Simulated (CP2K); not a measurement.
# CHF2I (difluoroiodomethane): GFN1-xTB

What is the vertical ionisation energy of CHF2I (difluoroiodomethane) at GFN1-xTB? 

The results are computed with CP2K 2026.2.

2 further runs of the same task are left out: 1 that didn't finish, 1 set aside as unsound or not needed.

## Step 1: The structure to begin with

The species is CHF2I (5 atoms), meant as a singlet with charge 0. As SMILES, `FC(F)I`. The coordinates come from a PBE0-D4/def2-TZVP relaxation.

Bond lengths: F1–C2 1.334 Å, C2–F3 1.334 Å, C2–I4 2.153 Å, C2–H5 1.090 Å. Angles: F1–C2–F3 108.5°, F1–C2–I4 110.0°, F3–C2–I4 110.0°, F1–C2–H5 110.2°, F3–C2–H5 110.2°, I4–C2–H5 108.0°.

## Step 2: Energy and gradient at GFN1-xTB

Input file molecule.xyz:

```xyz
5

F      0.211000    -0.537300     1.259800
C      0.192700    -0.022000     0.029500
F      0.626100    -0.950000    -0.825200
I     -1.810300     0.574600    -0.487400
H      0.830500     0.861000    -0.018300
```

Input file cp2k_ase.py:

```python
import numpy as np
from ase.io import read
from ase.calculators.cp2k import CP2K

atoms = read("molecule.xyz")
atoms.set_cell([14.6, 13.8, 14.1])
atoms.center()
inp = """
&FORCE_EVAL
    METHOD QS
    &DFT
        &QS
            METHOD XTB
            EPS_DEFAULT 1.0E-10
            &XTB
                GFN_TYPE TBLITE
                &TBLITE
                    METHOD GFN1
                &END TBLITE
                CHECK_ATOMIC_CHARGES F
            &END XTB
        &END QS
        &POISSON
            PERIODIC NONE
            POISSON_SOLVER ANALYTIC
        &END POISSON
        &SCF
            SCF_GUESS ATOMIC
            EPS_SCF 1.0E-06
            MAX_SCF 150
            ADDED_MOS 4
            &DIAGONALIZATION
                ALGORITHM STANDARD
            &END DIAGONALIZATION
            &MIXING
                METHOD DIRECT_P_MIXING
                ALPHA 0.4
            &END MIXING
            &SMEAR ON
                METHOD FERMI_DIRAC
                ELECTRONIC_TEMPERATURE [K] 300
            &END SMEAR
        &END SCF
        &PRINT
            &MOMENTS
                PERIODIC F
                REFERENCE COM
                MAX_MOMENT 1
            &END MOMENTS
            &MO ON
                ENERGIES T
                OCCUPATION_NUMBERS T
                NDIGITS 6
                &EACH
                    QS_SCF 0
                &END EACH
                ADD_LAST NUMERIC
            &END MO
            &HIRSHFELD OFF
            &END HIRSHFELD
        &END PRINT
    &END DFT
    &SUBSYS
    &END SUBSYS
&END FORCE_EVAL
"""
calc = CP2K(command="cp2k.psmp -s", label="gas", inp=inp, basis_set=None, basis_set_file=None, potential_file=None, pseudo_potential=None, xc=None, cutoff=None, max_scf=None, charge=None, uks=False,
            force_eval_method=None, print_level="LOW", poisson_solver=None, stress_tensor=False)
atoms.calc = calc
print("E / eV:", round(atoms.get_potential_energy(), 6))
forces = atoms.get_forces()
print(np.array2string(forces, precision=5, suppress_small=True))
print("largest force / (eV/A): %.4f" % np.linalg.norm(forces, axis=1).max())
```

Launch:

```bash
OMP_NUM_THREADS=1 python cp2k_ase.py
```

The program printed:

```text
E / eV: -459.305825
[[ 0.16569 -0.0323   0.07856]
 [-0.54372  0.27948 -0.16381]
 [ 0.18016 -0.04654  0.0061 ]
 [-0.18239 -0.04662 -0.02704]
 [ 0.38026 -0.15402  0.10619]]
largest force / (eV/A): 0.6329
```

gas.out, shortened:

```text
CP2K| version string:                                       CP2K version 2026.2
[...]
 GLOBAL| Method name                                                        CP2K
[...]
 GLOBAL| Run type                                                   ENERGY_FORCE
[...]
 *** WARNING in qs_kind_types.F:2330 :: Information provided in the input ***
 *** file regarding BASIS for KIND <F> will be ignored!                   ***
 *** WARNING in qs_kind_types.F:2330 :: Information provided in the input ***
 *** file regarding BASIS for KIND <C> will be ignored!                   ***
 *** WARNING in qs_kind_types.F:2330 :: Information provided in the input ***
 *** file regarding BASIS for KIND <I> will be ignored!                   ***
 *** WARNING in qs_kind_types.F:2330 :: Information provided in the input ***
 *** file regarding BASIS for KIND <H> will be ignored!                   ***
[...]
                             - Atoms:                                          5
[...]
                             - Spherical basis functions:                     23
[...]
 Number of electrons:                                                         26
[...]
  *** SCF run converged in    12 steps ***
[...]
  Fermi energy:                                                -0.30183266118994
[...]
 TB_DIPOLE| Moment [Debye]         -0.46313796       1.90452189      -0.46914135
 TB_DIPOLE| Derivative [a.u.]       0.00000000       0.00000000       0.00000000
[...]
 ENERGY| Total FORCE_EVAL ( QS ) energy [hartree]            -16.879179209747896
[...]
```

It took 1.2 s on 1 thread of Intel Xeon 6975P-C (Granite Rapids), shared host; peak memory 0.19 GiB.

## Step 3: The doublet cation

molecule.xyz is that of step 2.

Input file run.py:

```python
import numpy as np
from ase.io import read
from ase.calculators.cp2k import CP2K

atoms = read("molecule.xyz")
atoms.set_cell([14.6, 13.8, 14.1])
atoms.center()
inp = """
&FORCE_EVAL
  METHOD Quickstep
  &DFT
    CHARGE 1
    MULTIPLICITY 2
    SPIN_POLARIZED T
    &QS
      METHOD XTB
      EPS_DEFAULT 1.0E-10
      &XTB
        GFN_TYPE TBLITE
        &TBLITE
          METHOD GFN1
        &END TBLITE
        CHECK_ATOMIC_CHARGES F
      &END XTB
    &END QS
    &POISSON
      PERIODIC NONE
      POISSON_SOLVER ANALYTIC
    &END POISSON
    &SCF
      SCF_GUESS ATOMIC
      EPS_SCF 1.0E-06
      MAX_SCF 150
      ADDED_MOS 4
      &DIAGONALIZATION
        ALGORITHM STANDARD
      &END DIAGONALIZATION
      &MIXING
        METHOD DIRECT_P_MIXING
        ALPHA 0.4
      &END MIXING
      &SMEAR ON
        METHOD FERMI_DIRAC
        ELECTRONIC_TEMPERATURE [K] 300
      &END SMEAR
    &END SCF
    &PRINT
      &MOMENTS
        PERIODIC F
        REFERENCE COM
        MAX_MOMENT 1
      &END MOMENTS
      &MO ON
        ENERGIES T
        OCCUPATION_NUMBERS T
        NDIGITS 6
        &EACH
          QS_SCF 0
        &END EACH
        ADD_LAST NUMERIC
      &END MO
      &HIRSHFELD OFF
      &END HIRSHFELD
    &END PRINT
  &END DFT
  &SUBSYS
  &END SUBSYS
&END FORCE_EVAL
"""
calculator = CP2K(command="cp2k.psmp -s", label="calc", inp=inp, basis_set=None, basis_set_file=None, potential_file=None, pseudo_potential=None, xc=None, cutoff=None, max_scf=None, charge=None, uks=False,
            force_eval_method=None, print_level="LOW", poisson_solver=None, stress_tensor=False)
atoms.calc = calculator
e = atoms.get_potential_energy()
f = atoms.get_forces()
print(f"energy = {e:.6f} eV")
print("forces (eV/angstrom):")
for s, v in zip(atoms.get_chemical_symbols(), f):
    print(f"{s:2s} {v[0]:10.5f} {v[1]:10.5f} {v[2]:10.5f}")
```

Launch:

```bash
OMP_NUM_THREADS=1 python run.py
```

The program printed:

```text
energy = -442.738164 eV
forces (eV/angstrom):
F     0.18339    0.74211   -1.13037
C     0.27007   -2.81588    0.61094
F    -0.19307    1.11651    0.76073
I    -0.49520    0.42088   -0.18187
H     0.23480    0.53638   -0.05943
```

calc.out, shortened:

```text
CP2K| version string:                                       CP2K version 2026.2
[...]
 GLOBAL| Method name                                                        CP2K
[...]
 GLOBAL| Run type                                                   ENERGY_FORCE
[...]
 *** WARNING in qs_kind_types.F:2330 :: Information provided in the input ***
 *** file regarding BASIS for KIND <F> will be ignored!                   ***
 *** WARNING in qs_kind_types.F:2330 :: Information provided in the input ***
 *** file regarding BASIS for KIND <C> will be ignored!                   ***
 *** WARNING in qs_kind_types.F:2330 :: Information provided in the input ***
 *** file regarding BASIS for KIND <I> will be ignored!                   ***
 *** WARNING in qs_kind_types.F:2330 :: Information provided in the input ***
 *** file regarding BASIS for KIND <H> will be ignored!                   ***
[...]
                             - Atoms:                                          5
[...]
                             - Spherical basis functions:                     23
[...]
 Number of electrons:                                                         13
[...]
  *** SCF run converged in    20 steps ***
[...]
  Fermi energy:                                                -0.76476512676735
[...]
 TB_DIPOLE| Moment [Debye]          1.99842731       1.86789274       0.02821015
 TB_DIPOLE| Derivative [a.u.]       0.00000000       0.00000000       0.00000000
[...]
 ENERGY| Total FORCE_EVAL ( QS ) energy [hartree]            -16.270328839494010
[...]
```

Run time: 1.3 s. Hardware: 1 thread of Intel Xeon 6975P-C (Granite Rapids), shared host; peak memory 0.19 GiB.

## Step 4: Outcome

Level: GFN1-xTB.

| quantity | value |
| --- | --- |
| singlet CHF2I: total energy | -16.87918 Eh |
| singlet CHF2I: dipole moment (from atomic charges alone) | 2.02 D |
| singlet CHF2I: HOMO energy | -12.05 eV |
| singlet CHF2I: LUMO energy | -7.32 eV |
| singlet CHF2I: HOMO–LUMO gap | 4.73 eV |
| doublet cation: total energy | -16.27033 Eh |
| doublet cation: HOMO energy (highest over α and β) | -20.90 eV |
| doublet cation: LUMO energy (lowest over α and β) | -20.72 eV |
| vertical ionisation energy (to the doublet cation) | 16.568 eV |

The vertical ionisation energy comes to 16.57 eV (1599 kJ/mol). No empirical shift is applied, and without it xTB methods put this difference several eV too high. The dipole (singlet CHF2I) comes from point charges on the atoms alone, without atomic dipoles, so it is partial.
